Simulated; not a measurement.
# CH6GeSSi: vertical energies of changing the electron count, by script

What does it cost to change the electron count of CH6GeSSi? Aim: vertical energies of changing the electron count, for CH6GeSSi, run from a script. SMILES: [SiH3][CH]1[S][GeH2]1.

Program: the Python package of the program. Level of theory: PBE/def2-TZVP. These are calculated values, not measurements.

### 1 The structure

Bond lengths: Si1–C2 1.834 Å, C2–S3 1.792 Å, C2–Ge4 1.937 Å, S3–Ge4 2.395 Å, Si1–H5 1.450 Å, Si1–H6 1.545 Å, Si1–H7 1.449 Å, C2–H8 1.136 Å, Ge4–H9 1.475 Å, Ge4–H10 1.582 Å. Angles (14 of 19 angles, heavy atoms first): Si1–C2–S3 112.3°, Si1–C2–Ge4 110.8°, S3–C2–Ge4 79.8°, C2–S3–Ge4 52.8°, C2–Ge4–S3 47.4°, Si1–C2–H8 119.1°, S3–C2–H8 115.6°, Ge4–C2–H8 112.5°, C2–Si1–H5 111.2°, C2–Si1–H6 108.2°, C2–Si1–H7 112.5°, C2–Ge4–H9 117.6°, C2–Ge4–H10 114.6°, S3–Ge4–H9 109.9°.

No structure file is read: the coordinates are typed or built in the script.

### 2 The script

ip_ch6gessi.py

```python
"""Vertical ionisation energy of CH6GeSSi."""

import dft as az


def total_energy(molecule, charge=0, unpaired=0):
    calc = (
        molecule.calculation()
        .basis(gaussian="def2-TZVP")
        .functional("pbe")
        .accuracy("medium")
        .scf(lower_state_search="light")
    )
    if charge:
        calc = calc.charge(charge)
    if unpaired:
        calc = calc.spin("collinear", total=unpaired)
    report = calc.run(threads=1, pin="off").report
    if report["published_state_doubts"]:
        print("  doubts:", report["published_state_doubts"])
    return report["free_energy_ev"]

molecule = (
    az.Crystal.molecule()
    .atom("Si", [-0.5618, 1.2077, 0.5227])
    .atom("C", [-0.0697, 0.0281, -0.7931])
    .atom("S", [-1.2119, -1.3449, -0.9392])
    .atom("Ge", [1.017, -1.4003, -0.0643])
    .atom("H", [0.5275, 2.1052, 0.8571])
    .atom("H", [-1.701, 2.0961, -0.0259])
    .atom("H", [-1.0561, 0.5385, 1.7095])
    .atom("H", [0.3422, 0.4314, -1.772])
    .atom("H", [1.9038, -2.1254, -0.9939])
    .atom("H", [0.893, -1.5876, 1.5019])
)

# total-energy differences at one geometry
parent = total_energy(molecule, 0, 0)
cation = total_energy(molecule, 1, 1)
print(f"E(N)   = {parent:.5f} eV")
print(f"E(N-1) = {cation:.5f} eV  (1 unpaired)")
print(f"vertical ionisation energy {cation - parent:.3f} eV")
```

### 3 What the engine is handed

The engine receives this input (first run):

```yaml
crystal:
  periodic: [false, false, false]
  atoms:
    - { symbol: Si, position_ang: [-0.5618, 1.2077, 0.5227] }
    - { symbol: C, position_ang: [-0.0697, 0.0281, -0.7931] }
    - { symbol: S, position_ang: [-1.2119, -1.3449, -0.9392] }
    - { symbol: Ge, position_ang: [1.017, -1.4003, -0.0643] }
    - { symbol: H, position_ang: [0.5275, 2.1052, 0.8571] }
    - { symbol: H, position_ang: [-1.701, 2.0961, -0.0259] }
    - { symbol: H, position_ang: [-1.0561, 0.5385, 1.7095] }
    - { symbol: H, position_ang: [0.3422, 0.4314, -1.772] }
    - { symbol: H, position_ang: [1.9038, -2.1254, -0.9939] }
    - { symbol: H, position_ang: [0.893, -1.5876, 1.5019] }
accuracy: medium
basis:
  gaussian:
    orbitals: def2-TZVP
hamiltonian:
  xc: pbe
scf:
  lower_state_search: light
```

### 4 Running it

Started as:

```bash
$ python ip_ch6gessi.py
```

The program printed:

```text
E(N)   = -76347.14780 eV
E(N-1) = -76338.88169 eV  (1 unpaired)
vertical ionisation energy 8.266 eV
```

Wall time 24 s (1 thread of Arm Neoverse V2, shared host); peak memory 0.42 GiB.

### 5 Inputs of later runs

The engine's inputs for the other runs:

Run 2, against run 1:

```diff
@@ -19,0 +20,4 @@
+magnetization:
+  spin_polarized: true
+  initial_magnetization: 1.0
+total_charge: 1.0
```

### 6 The runs side by side

One row for each of the 2 runs:

```
run               system  unpaired or total moment  energy (eV)  <S²>  SCF cycles  CPU time (s)
  1             CH6GeSSi                   not set  -76347.1478  0.00          20           5.6
  2  CH6GeSSi, charge +1                         1  -76338.8817  0.75          41            18
```

Totals carry meaning only in balanced differences at one level of theory.

### 7 What came out

```
                  quantity     value
vertical ionisation energy  8.266 eV
             runs compared         2
```

The ionisation energy is a difference of two total energies at the neutral geometry. At this unrelaxed geometry removing an electron costs 8.27 eV. The geometry is a force-field or estimated start, not a minimum of this method, and the basis set is short of its limit. All parts are taken at fixed geometry, without zero-point energy. At an unrelaxed start these energies can be a whole eV from those at the minimum, and a small affinity can change sign.
